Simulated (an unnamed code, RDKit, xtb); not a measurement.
# Isomers of C3H7GeNO2, a sample narrowed down, part 2 of 2

Which of a sample of isomers of C3H7GeNO2 is the most stable in the gas at 298.15 K, and what are its properties? The sample is small against all isomers, and the most stable one of this formula need not be in it.

xtb, the unnamed code and PySCF; isolated molecules. Earlier steps stand in the parts before.

### Step 9. The final energy

Single points at CCSD(T)/def2-SVP + MP2/def2-TZVPP - MP2/def2-SVP on the refined geometries decide the order.

c829d, CCSD(T)/def2-SVP:

input.yaml

```yaml
crystal:
  periodic: [false, false, false]
  atoms:
    - {symbol: C, position_ang: [1.153938, -1.823102, 2.083091]}
    - {symbol: C, position_ang: [0.756649, -1.391544, 0.705487]}
    - {symbol: C, position_ang: [-1.754831, 0.863903, 1.164268]}
    - {symbol: Ge, position_ang: [-1.154328, -1.611634, 0.119759]}
    - {symbol: N, position_ang: [-1.860671, 0.122381, 0.041309]}
    - {symbol: O, position_ang: [1.500824, -0.861669, -0.079990]}
    - {symbol: O, position_ang: [-1.260149, 0.439258, 2.190928]}
    - {symbol: H, position_ang: [2.230461, -1.666522, 2.238138]}
    - {symbol: H, position_ang: [0.888066, -2.879353, 2.248830]}
    - {symbol: H, position_ang: [0.567617, -1.222463, 2.797462]}
    - {symbol: H, position_ang: [-2.047197, -2.459777, 1.043536]}
    - {symbol: H, position_ang: [-1.215270, -2.100704, -1.336153]}
    - {symbol: H, position_ang: [-2.250613, 0.548962, -0.791301]}
    - {symbol: H, position_ang: [-2.157636, 1.900952, 1.083623]}
basis:
  gaussian: {orbitals: def2-SVP}
magnetization: {spin_polarized: false}
correlation: {method: ccsd_t, frozen_orbitals: {"N": 1, H: 0, Ge: 9, O: 1, C: 1}}
```

On the command line:

```console
$ dft run input.yaml --threads 2 --pin off --max-ram 5220MiB --events-out events.jsonl --progress --plain --runs-dir runs
```

Log, cut to the lines that bear on the results:

```text
Warning: RAYON_NUM_THREADS=2 ignored (pool sized by the plan → 2); use --threads N
Functional definition: HF
  name "HF"
[...]
1514 factors; integrals over basis functions are off by at most 1.5e-3 eV
[...]
mean field -65218.17590707 eV, -2396.7237581175 hartree, gradient 2.1e-6 eV, S^2 0.000000; 0 other end points of the search recorded, 0 dependent functions left out
15 core orbitals not correlated: weight in the atoms' cores, before any rotation towards them, 1.000 or more for the frozen orbitals, at most 0.000 for the correlated occupied ones
reference -65218.17590707 eV, -2396.7237581175 hartree; 25, 25 occupied and 111, 111 virtual orbitals, 1514 factors
second order -31.46368275 eV of doubles, -0.00000000 eV of singles
cycle   1  -31.34423413 eV  change    1.2e-1 eV  update   1.6e-1
[...]
cycle  10  -32.54040782 eV  change   -2.3e-5 eV  update   4.0e-5
perturbative correction -1.08932975 eV, -0.0400321298 hartree
Total energy: -65251.80564464 eV, -2397.9596281781 hartree
```

Wall time 83 s (2 threads of Intel Xeon at 2.70GHz, shared host); peak memory 1.5 GiB.

### Step 10. c829d at MP2/def2-TZVPP

input.yaml, as its differences from that of step 9:

```diff
@@ -7,3 +7,3 @@
     - {symbol: Ge, position_ang: [-1.154328, -1.611634, 0.119759]}
-    - {symbol: N, position_ang: [-1.860671, 0.122381, 0.041309]}
+    - {symbol: "N", position_ang: [-1.860671, 0.122381, 0.041309]}
     - {symbol: O, position_ang: [1.500824, -0.861669, -0.079990]}
@@ -18,4 +18,6 @@
 basis:
-  gaussian: {orbitals: def2-SVP}
-magnetization: {spin_polarized: false}
-correlation: {method: ccsd_t, frozen_orbitals: {"N": 1, H: 0, Ge: 9, O: 1, C: 1}}
+  gaussian:
+    orbitals: def2-TZVPP
+correlation:
+  method: mp2
+  frozen_orbitals: {"N": 1, H: 0, Ge: 9, O: 1, C: 1}
```

On the command line:

```console
$ dft run input.yaml --threads 2 --pin off --max-ram 5220MiB --events-out events.jsonl --progress --plain --runs-dir runs
```

Log:

```text
Warning: RAYON_NUM_THREADS=2 ignored (pool sized by the plan → 2); use --threads N
[... 2 set-up lines as earlier in the session ...]
  exchange = exact_x
  correlation = 0
2040 factors; integrals over basis functions are off by at most 1.0e-3 eV
mean field evaluation 1: about -65228.7101 eV, gradient 5.5e1 eV
mean field evaluation 2: about -65229.0589 eV, gradient 5.5e1 eV
mean field evaluation 4: about -65235.5421 eV, gradient 6.2e0 eV
mean field evaluation 8: about -65235.6939 eV, gradient 6.9e-1 eV
mean field evaluation 16: about -65235.6977 eV, gradient 2.5e-6 eV
mean field -65235.69768883 eV, -2397.3676717204 hartree, gradient 2.4e-6 eV, S^2 0.000000; 0 other end points of the search recorded, 0 dependent functions left out
15 core orbitals not correlated: weight in the atoms' cores, before any rotation towards them, 1.000 or more for the frozen orbitals, at most 0.000 for the correlated occupied ones
reference -65235.69768883 eV, -2397.3676717204 hartree; 25, 25 occupied and 292, 292 virtual orbitals, 2040 factors
second order -38.33462859 eV of doubles, -0.00000000 eV of singles
Total energy: -65274.03231742 eV, -2398.7764433369 hartree
```

It took 20 s on 2 threads of Intel Xeon at 2.70GHz, shared host; peak memory 1.2 GiB.

### Step 11. c908b at CCSD(T)/def2-SVP

input.yaml

```yaml
crystal:
  periodic: [false, false, false]
  atoms:
    - {symbol: C, position_ang: [1.429288, 0.340004, 1.726241]}
    - {symbol: C, position_ang: [1.111025, 0.366936, -0.609632]}
    - {symbol: C, position_ang: [0.314348, -0.028448, -1.838407]}
    - {symbol: Ge, position_ang: [-0.938006, -1.094015, 0.845818]}
    - {symbol: "N", position_ang: [0.629492, -0.064192, 0.581277]}
    - {symbol: O, position_ang: [2.118201, 1.035713, -0.762337]}
    - {symbol: O, position_ang: [-0.696833, -0.680405, -1.800295]}
    - {symbol: H, position_ang: [1.470460, 1.438062, 1.805884]}
    - {symbol: H, position_ang: [2.466411, -0.013975, 1.617977]}
    - {symbol: H, position_ang: [1.000716, -0.071881, 2.647597]}
    - {symbol: H, position_ang: [-0.914426, -1.231242, 2.383394]}
    - {symbol: H, position_ang: [-0.815622, -2.482814, 0.211195]}
    - {symbol: H, position_ang: [-2.195222, -0.326616, 0.424663]}
    - {symbol: H, position_ang: [0.760300, 0.347898, -2.788086]}
basis:
  gaussian: {orbitals: def2-SVP}
correlation: {method: ccsd_t, frozen_orbitals: {"N": 1, H: 0, Ge: 9, O: 1, C: 1}}
```

On the command line:

```console
$ dft run input.yaml --threads 2 --pin off --max-ram 5220MiB --events-out events.jsonl --progress --plain --runs-dir runs
```

Log, cut to the lines that bear on the results:

```text
Warning: RAYON_NUM_THREADS=2 ignored (pool sized by the plan → 2); use --threads N
[... 2 set-up lines as earlier in the session ...]
[...]
1509 factors; integrals over basis functions are off by at most 1.3e-3 eV
[...]
mean field -65217.74176992 eV, -2396.7078038716 hartree, gradient 3.8e-6 eV, S^2 0.000000; 0 other end points of the search recorded, 0 dependent functions left out
15 core orbitals not correlated: weight in the atoms' cores, before any rotation towards them, 1.000 or more for the frozen orbitals, at most 0.000 for the correlated occupied ones
reference -65217.74176992 eV, -2396.7078038716 hartree; 25, 25 occupied and 111, 111 virtual orbitals, 1509 factors
second order -31.57971292 eV of doubles, -0.00000000 eV of singles
cycle   1  -31.39907082 eV  change    1.8e-1 eV  update   1.6e-1
[...]
cycle  10  -32.63145109 eV  change   -8.8e-6 eV  update   4.5e-5
perturbative correction -1.11512773 eV, -0.0409801881 hartree
Total energy: -65251.48834874 eV, -2397.9479677689 hartree
```

It took 67 s on 2 threads of Intel Xeon at 2.70GHz, shared host; peak memory 1.5 GiB.

### Step 12. Free energies and the winner

Energies in kcal/mol from c829d; G adds the thermal terms to the CCSD(T)/def2-SVP + MP2/def2-TZVPP - MP2/def2-SVP energy. The columns left of the relaxed level are at the tight-binding geometries.

```
label                    SMILES     spin  GFN2-xTB  HF/STO-3G  r2SCAN-D4/def2-SVP  PBE0-D3(BJ)/def2-SVP  HF/def2-SVP  MP2/def2-SVP  CCSD(T)/def2-SVP + MP2/def2-TZVPP - MP2/def2-SVP     G  share at equilibrium     T1
c829d     C[C](=O)[GeH2][NH]C=O  singlet       0.0        0.0                 0.0                   0.0          0.0           0.0                                               0.0   0.0               100.0 %  0.016
c549b  C=N[C@@H]1C[O][GeH2][O]1  singlet     -13.1      -19.7                15.1                  13.5         12.8          12.3                                               7.6  10.6               < 0.1 %  0.012
c908b      C[N]([GeH3])C(=O)C=O  singlet      -1.5       -0.9                 9.4                   9.6         10.0           7.3                                              11.6  11.3               < 0.1 %  0.015
```

Lowest found: c829d, `C[C](=O)[GeH2][NH]C=O`, a singlet. Bond lengths: C1–C2 1.497 Å, C2–Ge4 2.011 Å, C3–N5 1.350 Å, Ge4–N5 1.874 Å, C2–O6 1.205 Å, C3–O7 1.216 Å, C1–H8 1.099 Å, C1–H9 1.102 Å, C1–H10 1.102 Å, Ge4–H11 1.539 Å, Ge4–H12 1.537 Å, N5–H13 1.014 Å, C3–H14 1.115 Å. Some angles: C1–C2–Ge4 119.3°, C1–C2–O6 124.2°, Ge4–C2–O6 116.4°, C2–Ge4–N5 105.6°, C3–N5–Ge4 116.4°, N5–C3–O7 122.8°, C2–C1–H8 110.4°, C2–C1–H9 110.5°, C2–C1–H10 107.3°, C2–Ge4–H11 115.9°.

```xyz
14

C     1.1539   -1.8231    2.0831
C     0.7566   -1.3915    0.7055
C    -1.7548    0.8639    1.1643
Ge   -1.1543   -1.6116    0.1198
N    -1.8607    0.1224    0.0413
O     1.5008   -0.8617   -0.0800
O    -1.2601    0.4393    2.1909
H     2.2305   -1.6665    2.2381
H     0.8881   -2.8794    2.2488
H     0.5676   -1.2225    2.7975
H    -2.0472   -2.4598    1.0435
H    -1.2153   -2.1007   -1.3362
H    -2.2506    0.5490   -0.7913
H    -2.1576    1.9010    1.0836
```

### Step 13. Outcome

What follows sums up all 2 parts.

```
                                 quantity                                                                     value
                   lowest structure found                                            C[C](=O)[GeH2][NH]C=O, singlet
                            next finalist              C=N[C@@H]1C[O][GeH2][O]1, singlet, 10.6 kcal/mol higher in G
share at equilibrium, among the finalists                                                                   100.0 %
                                   funnel  32 starts, 27 minima at GFN2-xTB, 16 screening runs, 4 relaxed, 3 ranked
```

What this shows: The lowest structure found is `C[C](=O)[GeH2][NH]C=O`. The margin of 10.6 kcal/mol over the next finalist is beyond the usual error of the last level; it says nothing of structures that weren't ranked. r2SCAN-D4/def2-SVP, PBE0-D3(BJ)/def2-SVP, HF/def2-SVP and MP2/def2-SVP already put its bonding pattern lowest among the structures in one piece; GFN2-xTB favours the singlet C=N[C@@H]1C[O][GeH2][O]1; HF/STO-3G favours the singlet C[O][GeH]([C]#N)[O]C (c750c, not a finalist). 4 minima inside the window were never screened. The search is not exhaustive (a finite list of starts, one conformer a finalist), so a lower isomer can't be ruled out. Only 9 drawn patterns were tried, so whole families of isomers are missing, and the result ranks this sample alone. The lowest isomer need not be the one that is made and kept in a bottle, which depends on barriers.
